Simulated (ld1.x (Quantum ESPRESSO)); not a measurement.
**Pseudopotential generation for antimony: TM, LDA (PW92)**

Aim: build the potential from the settings below, then test how well it stands in for the atom: other configurations, scattering, ghost states and the plane-wave cutoff that it needs.

The numbers are computed with ld1.x (Quantum ESPRESSO) 7.5 (LDA (PW92), scalar-relativistic, spin-unpolarised reference atom).

**1. Starting point**

The settings as typed:

```
element                 : antimony (Sb, Z = 51)
type                    : norm-conserving Troullier–Martins (Kleinman–Bylander form)
frozen core             : [Kr] 4d10
valence charge          : 5
reference configuration : 5s2 5p3
partial waves           : 5s (bound): rc 1.90 bohr; 5p (bound): rc 1.80 bohr; 5d channel at 0.05 Ry: rc 1.70 bohr
local potential         : the d channel
core correction         : a·sin(br)/r model core inside 1.80 bohr
```

An earlier all-electron run gives the scale for the radii.

All-electron outer shells of the reference configuration (LDA (PW92), scalar-relativistic, ld1.x):

| shell | level (eV) | outermost node (bohr) | outermost maximum (bohr) |
| --- | --- | --- | --- |
| 4p | -101.61 | 0.39 | 0.76 |
| 4d | -33.56 | 0.38 | 0.84 |
| 5s | -13.09 | 0.95 | 1.88 |
| 5p | -4.99 | 1.04 | 2.32 |

**2. Generating the potential**

Sb.in reads:

```
 &input
   title='Sb', zed=51., rel=1, dft='PW', iswitch=3,
   config='[Kr] 4d10 5s2 5p3 5d-2',
   nld=3, rlderiv=2.05, eminld=-3.0, emaxld=5.0, deld=0.02
 /
 &inputp
   pseudotype=2, tm=.true., lloc=2,
   nlcc=.true., rcore=1.80,
   file_pseudopw='Sb.UPF', file_wfcaegen='ae.wfc', file_wfcncgen='nc.wfc', file_beta='beta', file_chi='chi'
 /
3
5S  1  0   2.00   0.00  1.90  1.90  0.0
5P  2  1   3.00   0.00  1.80  1.80  0.0
5D  3  2  -2.00   0.05  1.70  1.70  0.0
 &test
   configts(1)='5s2 5p3'
 /
```

Started as:

```
$ ld1.x < Sb.in > Sb.out
```

What the program wrote to Sb.out (without the banner and most projector matrices):

```text
     Program LD1 v.7.5
     --------------------------- All-electron run ----------------------------

     Sb
     scalar relativistic calculation

     atomic number is 51.00
     dft =PW   lsd =0 sic =0 latt =0  beta=0.20 tr2=1.0E-14
     Exchange-correlation= PW
                           (   1   4   0   0   0   0   0)
     mesh =1243 r(mesh) =  98.80758 a.u. xmin = -7.00 dx = 0.01250
     1 Ry =  13.60569312 eV, c = 137.03599908

     n l     nl                  e(Ry)          e(Ha)          e(eV)
     1 0     1S 1( 2.00)     -2224.8633     -1112.4317    -30270.8078
     2 0     2S 1( 2.00)      -338.6274      -169.3137     -4607.2603
     2 1     2P 1( 6.00)      -304.1820      -152.0910     -4138.6070
     3 0     3S 1( 2.00)       -66.3499       -33.1749      -902.7364
     3 1     3P 1( 6.00)       -55.1207       -27.5603      -749.9548
     4 0     4S 1( 2.00)       -10.9142        -5.4571      -148.4955
     4 1     4P 1( 6.00)        -7.4679        -3.7340      -101.6061
     3 2     3D 1(10.00)       -37.9340       -18.9670      -516.1182
     4 2     4D 1(10.00)        -2.4665        -1.2332       -33.5583
     5 0     5S 1( 2.00)        -0.9618        -0.4809       -13.0853
     5 1     5P 1( 3.00)        -0.3670        -0.1835        -4.9927

     final scf error:  8.4E-15 reached in  36 iterations

     Etot =  -12951.934647 Ry,   -6475.967323 Ha, -176220.048155 eV

     Ekin =   13543.010712 Ry,    6771.505356 Ha,  184262.047709 eV
     Encl =  -31335.942556 Ry,  -15667.971278 Ha, -426347.218133 eV
     Eh   =    5170.143085 Ry,    2585.071543 Ha,   70343.380223 eV
     Exc  =    -329.145889 Ry,    -164.572944 Ha,   -4478.257954 eV

     normalization and overlap integrals

     s(1S/1S) =  1.000000  <r> =   0.0284  <r2> =    0.0011  r(max) =   0.0184
     s(2S/2S) =  1.000000  <r> =   0.1227  <r2> =    0.0178  r(max) =   0.1034
     s(2P/2P) =  1.000000  <r> =   0.1072  <r2> =    0.0140  r(max) =   0.0826
     s(3S/3S) =  1.000000  <r> =   0.3311  <r2> =    0.1253  r(max) =   0.2991
     s(3P/3P) =  1.000000  <r> =   0.3292  <r2> =    0.1257  r(max) =   0.2954
     s(4S/4S) =  1.000000  <r> =   0.7907  <r2> =    0.7076  r(max) =   0.7266
     s(4P/4P) =  1.000000  <r> =   0.8524  <r2> =    0.8303  r(max) =   0.7639
     s(3D/3D) =  1.000000  <r> =   0.3057  <r2> =    0.1108  r(max) =   0.2449
     s(4D/4D) =  1.000000  <r> =   1.0318  <r2> =    1.2596  r(max) =   0.8442
     s(5S/5S) =  1.000000  <r> =   2.2153  <r2> =    5.5935  r(max) =   1.8789
     s(5P/5P) =  1.000000  <r> =   2.9039  <r2> =    9.8264  r(max) =   2.3237

     ------------------------ End of All-electron run ------------------------

     --------------------- Generating NC pseudopotential ---------------------

      Generating local pot.: lloc=2, matching radius rcloc =   1.7000

      Computing core charge for nlcc:

       r > 1.81 : true rho core
       r < 1.81 : rho core = a sin(br)/r    a=   2.54  b=   1.51

      Integrated core pseudo-charge :   3.82

      Wfc   5S  rcut= 1.903  Using Troullier-Martins method

      Wfc   5P  rcut= 1.810  Using Troullier-Martins method

     ------------------- End of pseudopotential generation -------------------

     [... the all-electron block is printed once more ...]


     Computing logarithmic derivative in   2.03795
     Computing logarithmic derivative in   2.03795
     Computing the partial wave expansion
     R is outside the sphere for l=    0 j= 0.00
     R is outside the sphere for l=    1 j= 0.00
       no projector for channel:   2

     ---------------------- Testing the pseudopotential ----------------------

     Sb
     scalar relativistic calculation

     atomic number is 51.00   valence charge is  5.00
     dft =PW   lsd =0 sic =0 latt =0  beta=0.20 tr2=1.0E-14
     mesh =1243 r(mesh) =  98.80758 xmin = -7.00 dx = 0.01250

     n l     nl             e AE (Ry)        e PS (Ry)    De AE-PS (Ry)
     1 0     5S   1( 2.00)       -0.96175       -0.96176        0.00001
     2 1     5P   1( 3.00)       -0.36695       -0.36695       -0.00000

     eps = 8.8E-17  iter =  4

     Etot =  -12951.934647 Ry,   -6475.967323 Ha, -176220.048155 eV
     Etotps =   -14.292051 Ry,      -7.146025 Ha,    -194.453259 eV

     Ekin =       3.267885 Ry,       1.633943 Ha,      44.461845 eV
     Encl =      -0.250045 Ry,      -0.125022 Ha,      -3.402035 eV
     Ehrt =       8.606375 Ry,       4.303188 Ha,     117.095698 eV
     Ecxc =      -6.377696 Ry,      -3.188848 Ha,     -86.772971 eV
     (Ecc =      -3.172398 Ry,      -1.586199 Ha,     -43.162671 eV)
     Epseu=     -19.538571 Ry,      -9.769285 Ha,    -265.835796 eV

     ---------------------- End of pseudopotential test ----------------------
```

Run time: 1.8 s. Hardware: 1 thread of Neoverse-V1, shared host. (Generation and the later configuration tests together.)

Partial waves on a coarse radial grid (AE all-electron, PS pseudo):

```tsv
r (bohr)	5s AE	5s PS
0.095	-0.1548	0.0138
0.190	0.1761	0.0284
0.285	0.2191	0.0447
0.380	-0.0032	0.0635
0.475	-0.2372	0.0860
0.570	-0.3642	0.1133
0.665	-0.3712	0.1466
0.760	-0.2883	0.1869
0.855	-0.1531	0.2352
0.950	0.0036	0.2916
1.045	0.1606	0.3554
1.140	0.3053	0.4247
1.235	0.4309	0.4964
1.330	0.5350	0.5664
1.425	0.6176	0.6301
1.520	0.6798	0.6837
1.615	0.7238	0.7247
1.710	0.7519	0.7520
1.805	0.7666	0.7666
1.900	0.7701	0.7701
1.995	0.7644	0.7644
2.090	0.7513	0.7513
2.185	0.7324	0.7324
2.280	0.7091	0.7091
2.375	0.6826	0.6826
2.470	0.6537	0.6537
```

[end of part 1 of 2]
